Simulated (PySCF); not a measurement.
**[TcO3]-: relaxation and vibrations of the singlet**

Aim: relax [TcO3]- as a singlet from a hand-made T-shaped geometry, check by its vibrations whether the end is a minimum, and collect its spectrum and constants.

Program: PySCF 2.14.0. Level of theory: PBE0, basis Tc def2-SVPD with ECP28, O def2-SVPD, scalar-relativistic core potentials, no spin–orbit coupling, density fitting. These are calculated values, not measurements.

**1. Starting geometry**

4 atoms, charge -1, spin multiplicity 1.

Bond lengths: Tc1–O2 1.770 Å, Tc1–O3 1.770 Å, Tc1–O4 1.770 Å. Angles: O2–Tc1–O3 88.0°, O2–Tc1–O4 88.0°, O3–Tc1–O4 176.0°.

Coordinates in bohr (charge -1 multiplicity 1):
```
Tc    0.0000    0.0000    0.0000
O     0.0000    0.0000    3.3448
O     3.3427    0.0000    0.1168
O    -3.3427    0.0000    0.1168
```

**2. The SCF at the typed geometry**

One driver script runs all steps and calls PySCF; scf.py shows how it sets up the SCF of each step. The optimiser is the driver's own. After this first run the driver tries any further starts and a stability analysis.

Contents of scf.py:

```python
from pyscf import gto, scf, dft
mol = gto.M(atom='''
Tc     0.000000     0.000000     0.000000
O      0.000000     0.000000     1.770000
O      1.768900     0.000000     0.061800
O     -1.768900     0.000000     0.061800''',
    basis={'Tc': 'def2-SVPD', 'O': 'def2-SVPD'},
    ecp={'Tc': 'def2-SVPD'},
    charge=-1, spin=0)
mf = dft.RKS(mol, xc='PBE0')
mf.grids.atom_grid = (50, 194)
aux = {'Tc': 'def2-universal-JKFIT', 'O': 'def2-universal-JKFIT'}
mf = mf.density_fit(auxbasis=aux)
mf.conv_tol = 1e-08
mf.diis_space = 10
mf.max_cycle = 60
mf.init_guess = 'minao'
mf.verbose = 4
mf.kernel()
```

Started as:

```bash
OMP_NUM_THREADS=2 python axn.py task.json out
```

The program printed, shortened:

```text
[... the frontier levels of the middle cycles are left out ...]
init E= -297.370989369426
  HOMO = -0.460886690520233  LUMO = -0.459788737095431  gap/eV = 0.02988
cycle= 1 E= -305.4313038233  delta_E= -8.06  |g|= 1.75  |ddm|= 3.74
  HOMO = 0.141393433241543  LUMO = 0.165741700005082  gap/eV = 0.66255
cycle= 2 E= -295.953430194508  delta_E= 9.48  |g|= 5.99  |ddm|= 19.7
  HOMO = -0.0240302060837934  LUMO = 0.0675403204456977  gap/eV = 2.49176
cycle= 3 E= -305.815127577077  delta_E= -9.86  |g|= 1.01  |ddm|= 19.5
cycle= 4 E= -305.836167700405  delta_E= -0.021  |g|= 1.04  |ddm|= 1.48
cycle= 5 E= -306.041934487558  delta_E= -0.206  |g|= 0.303  |ddm|= 0.852
cycle= 6 E= -306.055487659858  delta_E= -0.0136  |g|= 0.178  |ddm|= 0.396
cycle= 7 E= -306.060874834435  delta_E= -0.00539  |g|= 0.078  |ddm|= 0.133
cycle= 8 E= -306.062010692643  delta_E= -0.00114  |g|= 0.0166  |ddm|= 0.0427
cycle= 9 E= -306.062068631767  delta_E= -5.79e-05  |g|= 0.0014  |ddm|= 0.0172
cycle= 10 E= -306.0620694959  delta_E= -8.64e-07  |g|= 0.000472  |ddm|= 0.00376
cycle= 11 E= -306.062069625325  delta_E= -1.29e-07  |g|= 0.000108  |ddm|= 0.00167
cycle= 12 E= -306.062069633663  delta_E= -8.34e-09  |g|= 3.49e-05  |ddm|= 0.000563
  HOMO = -0.0544243017491546  LUMO = 0.0503331479938502  gap/eV = 2.85060
Extra cycle  E= -306.062069628906  delta_E= 4.76e-09  |g|= 0.000159  |ddm|= 0.00013
converged SCF energy = -306.062069628906
```

This step, with its further starts and checks, took 10 s on 2 threads of Arm Neoverse V1, shared host.

The starts that the driver tried:

| start | energy (Eh) |
| --- | --- |
| the minimal-basis guess | -306.062070 |
| a thermally smeared density | -306.062070 |
| a smeared PBE density | -306.062070 |

No lower closed-shell solution turned up from the other starts or in the test of internal stability.

**3. Relaxation: T-shaped start, singlet**

The program finds C2v symmetry in the start, which this walk keeps. The walk stops when the largest gradient is under 0.0003 Eh/bohr and the energy has settled too.

Edit scf.py of step 2 so:

```diff
@@ -3,4 +3,4 @@
-Tc     0.000000     0.000000     0.000000
-O      0.000000     0.000000     1.770000
-O      1.768900     0.000000     0.061800
-O     -1.768900     0.000000     0.061800''',
+Tc     0.000000     0.000000    -0.206192
+O      0.000000     0.000000     1.563808
+O      1.768900    -0.000000    -0.144392
+O     -1.768900     0.000000    -0.144392''',
@@ -17 +16,0 @@
-mf.init_guess = 'minao'
```

The optimiser's trace:

| step | energy (Eh) | change (kJ/mol) | largest symmetric gradient (Eh/bohr) |
| --- | --- | --- | --- |
| 0 | -306.062070 | 0.00 | 0.13845 |
| 1 | -306.110003 | -125.85 | 0.08982 |
| 2 | -306.141785 | -209.29 | 0.15776 |
| 3 | -306.171221 | -286.58 | 0.04126 |
| 4 | -306.184618 | -321.75 | 0.00996 |
| 5 | -306.185166 | -323.19 | 0.01543 |
| 6 | -306.186000 | -325.38 | 0.00218 |
| 7 | -306.186007 | -325.40 | 0.00023 |
| 8 | -306.186007 | -325.40 | 0.00008 |

The walk took 19 s.

Positions (Å) and forces (eV/Å) along the way:

```
step 0
Tc   0.000   0.000  -0.206   0.000   0.000   7.120
O    0.000   0.000   1.564   0.000   0.000  -2.355
O    1.769   0.000  -0.144  -0.845   0.000  -2.382
O   -1.769   0.000  -0.144   0.845   0.000  -2.382
step 1
Tc   0.000   0.000  -0.063   0.000   0.000   4.619
O    0.000   0.000   1.617   0.000   0.000  -0.035
O    1.750   0.000  -0.243  -0.674   0.000  -2.292
O   -1.750   0.000  -0.243   0.674   0.000  -2.292
step 4
Tc   0.000   0.000   0.233   0.000   0.000   0.512
O    0.000   0.000   1.927   0.000   0.000   0.338
O    1.516   0.000  -0.546  -0.052   0.000  -0.425
O   -1.516   0.000  -0.546   0.052   0.000  -0.425
step 8
Tc   0.000   0.000   0.268   0.000   0.000   0.004
O    0.000   0.000   1.972   0.000   0.000  -0.004
O    1.475   0.000  -0.585   0.000   0.000   0.000
O   -1.475   0.000  -0.585   0.000   0.000   0.000
```

After 8 steps and 325.4 kJ/mol it ends at D3h: Tc–O 1.704 Å (×3); O–Tc–O 120.0° (×3).

**4. Is it a minimum? Harmonic modes**

On the finer grid the gradient is checked again; gradients at displacements of ±0.02 bohr then give force constants and infrared intensities.

Edit scf.py of step 3 so:

```diff
@@ -3,4 +3,4 @@
-Tc     0.000000     0.000000    -0.206192
-O      0.000000     0.000000     1.563808
-O      1.768900    -0.000000    -0.144392
-O     -1.768900     0.000000    -0.144392''',
+Tc    -0.000000    -0.000000     0.000000
+O      0.000630     0.000000     1.704166
+O      1.475536    -0.000000    -0.852629
+O     -1.476166     0.000000    -0.851537''',
@@ -11 +11 @@
-mf.grids.atom_grid = (50, 194)
+mf.grids.atom_grid = (75, 302)
@@ -14 +14 @@
-mf.conv_tol = 1e-08
+mf.conv_tol = 1e-10
```

The driver hands on the density of the step before, so the log starts near convergence.

SCF at the final geometry:

```text
init E= -306.185926775073
  HOMO = -0.0473771730944286  LUMO = 0.098320149336715  gap/eV = 3.96463
cycle= 1 E= -306.185926775  delta_E= 7.29e-11  |g|= 1.98e-05  |ddm|= 1.83e-05
  HOMO = -0.0473780357054707  LUMO = 0.0983177861271309  gap/eV = 3.96459
cycle= 2 E= -306.185926774193  delta_E= 8.07e-10  |g|= 6.6e-05  |ddm|= 6.03e-05
  HOMO = -0.0473774044670243  LUMO = 0.0983195386460431  gap/eV = 3.96462
cycle= 3 E= -306.185926775078  delta_E= -8.86e-10  |g|= 6.72e-07  |ddm|= 4.64e-05
  HOMO = -0.0473774164542462  LUMO = 0.0983195425161692  gap/eV = 3.96462
cycle= 4 E= -306.185926775079  delta_E= -4.55e-13  |g|= 2.33e-07  |ddm|= 5.25e-07
  HOMO = -0.0473773460487301  LUMO = 0.0983196101266224  gap/eV = 3.96462
Extra cycle  E= -306.18592677508  delta_E= -7.96e-13  |g|= 7.87e-07  |ddm|= 9.64e-07
converged SCF energy = -306.18592677508
```

The whole step took 23 s.

Geometry: D3h; Tc–O 1.704 Å (×3); O–Tc–O 120.0° (×3).

Modes, for the most abundant isotopes:

```tsv
symmetry	ω (cm⁻¹)	IR (km/mol)
a2''	101	2.6
e'	313	2.4
e'	951	640
a1'	969	0.0
```

No imaginary mode, so this is a minimum.

Constants and moments:

* Dipole moment about the centre of mass: 0.00 D
* Highest occupied level: -1.29 eV
* Lowest empty level: 2.68 eV
* Rotational constants: 0.2419, 0.2419, 0.121 cm⁻¹
* Zero-point energy: 21.5 kJ/mol
* Principal polarisabilities: 52.7, 60.2, 60.2 bohr³
* Principal traceless quadrupole moments about the centre of mass: -4.55, -4.55, 9.10 D Å
* Entropy at 298.15 K and 1 bar: 287.6 J/(mol K)
* Heat capacity Cp at 298.15 K: 60.6 J/(mol K)
* Enthalpy at 298.15 K above 0 K: 14.31 kJ/mol
* Rotational symmetry number: 6

Charges (e) and bond orders:

| atom | Mulliken | Löwdin | polar tensor | Mayer order to Tc1 |
| --- | --- | --- | --- | --- |
| Tc1 | 1.86 | 0.95 | 1.27 | – |
| O2,3,4 | -0.95 | -0.65 | -0.76 | 1.25 |

Outer orbital energies (eV). occupied: -6.30, -5.94, -5.94, -4.12, -3.98, -3.98, -3.78, -1.29; empty: 2.68, 2.68, 4.28, 4.68.

Mulliken populations on Tc1 (outside its core potential): s 2.61, p 5.81, d 4.64, f 0.07.

**5. Would spin polarisation lower it?**

At the lowest minimum the closed shell is tested against spin polarisation, on the (50, 194) grid. It is stable.

**6. What came out**

```
                            quantity                                      value
                             minimum                               singlet, D3h
                            geometry      Tc–O 1.704 Å (×3); O–Tc–O 120.0° (×3)
                  wavenumbers (cm⁻¹)  101 (a2''), 313 (e'), 951 (e'), 969 (a1')
      dipole moment (centre of mass)                                     0.00 D
highest occupied, lowest empty level                             -1.29, 2.68 eV
          polar-tensor charge of Tc1                                    +1.27 e
                   zero-point energy                                21.5 kJ/mol
                 entropy at 298.15 K                            287.6 J/(mol K)
```

The T-shaped start (C2v) ends in a minimum of D3h symmetry. The strongest infrared band lies at 951 cm⁻¹ (e', stretch). Only this shape and spin were tried, so other structures or states may lie lower.

The search up to here took 55 s on 2 threads of Arm Neoverse V1, shared host.
